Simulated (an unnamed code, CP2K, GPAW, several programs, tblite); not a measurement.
# AgYS2 (ordering on rocksalt): methods side by side

An ordered 4-atom cell of AgYS2 on the rocksalt lattice (R-3m), relaxed with r2SCAN in the unnamed code, was computed with several methods. It is trigonal, R-3m (No. 166); a = 4.006 Å, c = 18.517 Å in the conventional setting, 21.44 Å³ an atom. Ag has 6 S at 2.81 Å; Y has 6 S at 2.75 Å; S has 3 Y at 2.75 Å and 3 Ag at 2.81 Å. The cell comes from a prototype generator: it can be a known phase or a hypothetical one. Spin polarisation is off.

```cif
data_structure
_symmetry_space_group_name_H-M 'P 1'
_symmetry_Int_Tables_number 1
_cell_length_a 6.5914
_cell_length_b 6.5914
_cell_length_c 6.5914
_cell_angle_alpha 35.380
_cell_angle_beta 35.380
_cell_angle_gamma 35.380
_cell_volume 85.77
loop_
_atom_site_label
_atom_site_type_symbol
_atom_site_fract_x
_atom_site_fract_y
_atom_site_fract_z
_atom_site_occupancy
Ag1 Ag 0.00000 0.00000 0.00000 1
Y1 Y 0.50000 0.50000 0.50000 1
S1 S 0.24687 0.24687 0.24687 1
S2 S 0.75313 0.75313 0.75313 1
```

Gaps and times are for a single point on this cell; volume and bulk modulus come from each method's own relaxation or energy curve at fixed shape, which is too stiff where a cell has free coordinates or axes. Times are rough, from shared hosts (Intel Xeon Platinum 8259CL CPU @ 2.50GHz), and each method has its own mesh and cell size. A dagger marks a closed or tiny gap in a crystal that DFT finds insulating: a failure of the method or a wrong SCF state. A double dagger marks a value from a curve with shape and coordinates held. GFN1-xTB (tblite), GFN2-xTB (tblite) treat a cluster of cells at its zone centre, which samples few k points: where these miss a band edge, the gap comes out too large for that reason alone. Gaps from k meshes are read at a limited set of points (mesh, symmetry points, PBE's band edges), so each method's own least gap may be somewhat smaller. xTB and the PM methods were fitted mostly to molecules, and can miss a solid's gap by electronvolts. Minimal bases can be far off for gaps. d marks a direct gap, i an indirect one (no mark: not told apart), a dash a value that wasn't computed or didn't pass its checks.

```
                              method              kind  gap (eV)  own volume (Å³/atom)  bulk modulus (GPa)  atoms computed  processor time
light PBE (260 eV and a coarse mesh)  light plane-wave    2.03 i                     –                   –               4             2 s
                                 PBE         semilocal    2.02 i                 21.59                 75‡               4           8.4 s
                              r2SCAN         semilocal    2.36 i                 21.44                 80‡               4            22 s
                      PBE/SZV (CP2K)       small basis    1.31 i                20.27‡                109‡               4               –
                   GFN1-xTB (tblite)     tight binding     0.00†                     –                   –             108               –
                   GFN2-xTB (tblite)     tight binding     0.04†                     –                   –             108               –
              PBE/single zeta (GPAW)       small basis    1.93 i                     –                   –               4               –
                     PBE/DZVP (CP2K)       small basis    2.01 i                21.63‡                 75‡               4               –
```

Against r2SCAN (2.36 eV) and with closed or daggered gaps left aside, the nearest gap at the points sampled is that of light PBE (260 eV and a coarse mesh) (-0.33 eV) and the farthest that of PBE/SZV (CP2K) (-1.05 eV). r2SCAN is only a yardstick of convenience: semilocal gaps usually lie below measured ones, which GLLB-SC and hybrids aim to mend.

Volumes against r2SCAN's: PBE +0.7 %.

Runs without a result: GLLB-SC (GPAW) (single point, out of time), PM7 (MOPAC) (single point, out of time).

The runs are scalar-relativistic, without spin-orbit coupling.
